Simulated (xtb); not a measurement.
# GFN0-xTB run of C5H5Ga (GaCp)

Aim: the electronic atomisation energy of C5H5Ga (GaCp) at GFN0-xTB, from 4 runs. 

Program for the calculation: xtb 6.7.1.

6 further runs of the same task are left out: 6 set aside as unsound or not needed.

**1. Starting point**

C5H5Ga: 11 atoms, total charge 0, spin state singlet. As SMILES, `[cH]12->[Ga+]345<-[cH]1[cH]->3[cH-]->4[cH]->52`. The shape comes from GFN2-xTB, which is rough for such elements, and wasn't checked as a minimum. This is one conformer, not always the lowest.

Bond lengths: C2–C3 1.407 Å, C3–C4 1.406 Å, C4–C5 1.407 Å, C2–C6 1.406 Å, C5–C6 1.406 Å, C2–H7 1.079 Å, C3–H8 1.079 Å, C4–H9 1.079 Å, C5–H10 1.079 Å, C6–H11 1.079 Å. Some angles: C2–C3–C4 108.0°, C3–C2–C6 108.0°, C3–C4–C5 108.0°, C4–C5–C6 108.0°, C2–C6–C5 108.0°, C2–C3–H8 125.7°, C4–C3–H8 125.9°, C3–C2–H7 125.8°, C6–C2–H7 125.8°, C3–C4–H9 125.8°.

**2. Energy and forces at GFN0-xTB**

input.inp

```
$chrg 0
$spin 0
$end
```

struc.tmol

```
$coord
     -0.044049515965      0.054065064426     -3.884539919042  ga
     -1.708236827617      1.472039959300      0.337259421462  c
      0.879119490437      2.079983750853      0.299937330501  c
      2.255482616047     -0.192789859234      0.248801341568  c
      0.518692026687     -2.205178106610      0.255736636446  c
     -1.930619797963     -1.175712005697      0.311483557122  c
     -3.240804714688      2.796095465780      0.574968070679  h
      1.666266010389      3.950056723783      0.504367902663  h
      4.281023357250     -0.365964361295      0.409163500504  h
      0.986682701451     -4.183116646733      0.420653035342  h
     -3.663593140551     -2.229442190050      0.522150225495  h
$end
```

On the command line:

```sh
$ xtb struc.tmol --input input.inp --json --grad --gfn 0 -P 1 > xtb.out
```

Standard output:

```text
* xtb version 6.7.1
[...]
          :  # basis functions                  40          :
[...]
          :  # electrons                        28          :
[...]
 Zeroth order Hamiltonian       ...        0 min,  0.000 sec ( 12.537%)
[...]
         ::                     SUMMARY                     ::
         :::::::::::::::::::::::::::::::::::::::::::::::::::::
         :: total energy             -14.494102349886 Eh    ::
         :: gradient norm              0.029522160876 Eh/a0 ::
         :: HOMO-LUMO gap              5.094311741211 eV    ::
         ::.................................................::
         :: H0 energy                -14.710617997525 Eh    ::
         :: repulsion energy           0.247461785118 Eh    ::
         :: electrostat energy        -0.027551338913 Eh    ::
         :: -> Gsolv                   0.000000000000 Eh    ::
         ::    -> Gsasa                0.000000000000 Eh    ::
         ::    -> Gshift               0.000000000000 Eh    ::
         :: dispersion energy         -0.003394798566 Eh    ::
         :: short-range corr.          0.000000000000 Eh    ::
         :: add. restraining           0.000000000000 Eh    ::
         :: total charge               0.000000000000 e     ::
         :::::::::::::::::::::::::::::::::::::::::::::::::::::
[...]
        14        2.0000           -0.4076377             -11.0924 (HOMO)
        15                         -0.2204252              -5.9981 (LUMO)
[...]
     #   Z          covCN         q      C6AA      α(0)
     1  31 ga       2.045     0.354   244.820    34.267
     2   6 c        3.432    -0.119    28.242     8.128
     3   6 c        3.443    -0.118    28.009     8.062
     4   6 c        3.446    -0.118    27.943     8.043
     5   6 c        3.435    -0.119    28.173     8.109
     6   6 c        3.425    -0.119    28.390     8.170
     7   1 h        0.926     0.048     2.345     2.395
     8   1 h        0.926     0.047     2.353     2.399
     9   1 h        0.926     0.047     2.355     2.400
    10   1 h        0.926     0.048     2.347     2.396
    11   1 h        0.926     0.048     2.340     2.392
[...]
          | TOTAL ENERGY              -14.494102349886 Eh   |
          | GRADIENT NORM               0.029522160876 Eh/α |
          | HOMO-LUMO GAP               5.094311741211 eV   |
           -------------------------------------------------
[...]
```

Standard error:

```text
normal termination of xtb
```

Wall time 0.029 s (1 thread of Intel Xeon 6975P-C (Granite Rapids), shared host).

**3. The C atom: the energy at GFN0-xTB**

.CHRG

```
0
```

.UHF

```
2
```

start.xyz

```xyz
1
start
C      0.000000     0.000000     0.000000
```

Run the same way, it converges to -1.87986 Eh (log not shown).

**4. The Ga atom: a single-point energy at GFN0-xTB**

.CHRG is that of step 3.

.UHF

```
1
```

mol.xyz

```xyz
1

Ga     0.00000     0.00000     0.00000
```

Run the same way, it converges to -0.99732 Eh (log not shown).

**5. The H atom: the energy at GFN0-xTB**

struc.xyz

```xyz
1

H      0.00000000     0.00000000     0.00000000
```

Run the same way, it converges to -0.43814 Eh (log not shown).

**6. Summary of results**

At GFN0-xTB:

| quantity | value |
| --- | --- |
| molecule: total energy | -14.49410 Eh |
| molecule: dipole moment | 5.09 D |
| molecule: HOMO energy | -11.09 eV |
| molecule: LUMO energy | -6.00 eV |
| molecule: HOMO–LUMO gap | 5.09 eV |
| molecule: dispersion energy | -8.91 kJ/mol |
| molecule: largest force on an atom | 1.284 eV/Å |
| molecule: mean polarisability (D4 model) | 86.8 bohr³ |
| C atom: total energy | -1.87986 Eh |
| C atom: dipole moment | 0.00 D |
| C atom: HOMO energy (partly filled) | -9.80 eV |
| C atom: LUMO energy | -9.80 eV |
| C atom: mean polarisability (D4 model) | 12.3 bohr³ |
| Ga atom: total energy | -0.99732 Eh |
| Ga atom: dipole moment | 0.00 D |
| Ga atom: HOMO energy (partly filled) | -4.64 eV |
| Ga atom: LUMO energy | -4.64 eV |
| Ga atom: mean polarisability (D4 model) | 56.3 bohr³ |
| H atom: total energy | -0.43814 Eh |
| H atom: dipole moment | 0.00 D |
| H atom: HOMO energy (partly filled) | -11.92 eV |
| H atom: mean polarisability (D4 model) | 5.0 bohr³ |
| electronic atomisation energy | 51.886 eV |

The method runs without spin polarisation, so open shells lack the exchange term that lowers high spin: such energies come out too high. The largest force (molecule) is 1.28 eV/Å: the shape isn't a stationary point for this species at this level. Taking the molecule apart into free atoms costs 51.89 eV (5006 kJ/mol), before zero-point energy and without spin-orbit coupling. Tight-binding and semi-empirical models aren't fitted to free atoms, so this value can be far from the true one.
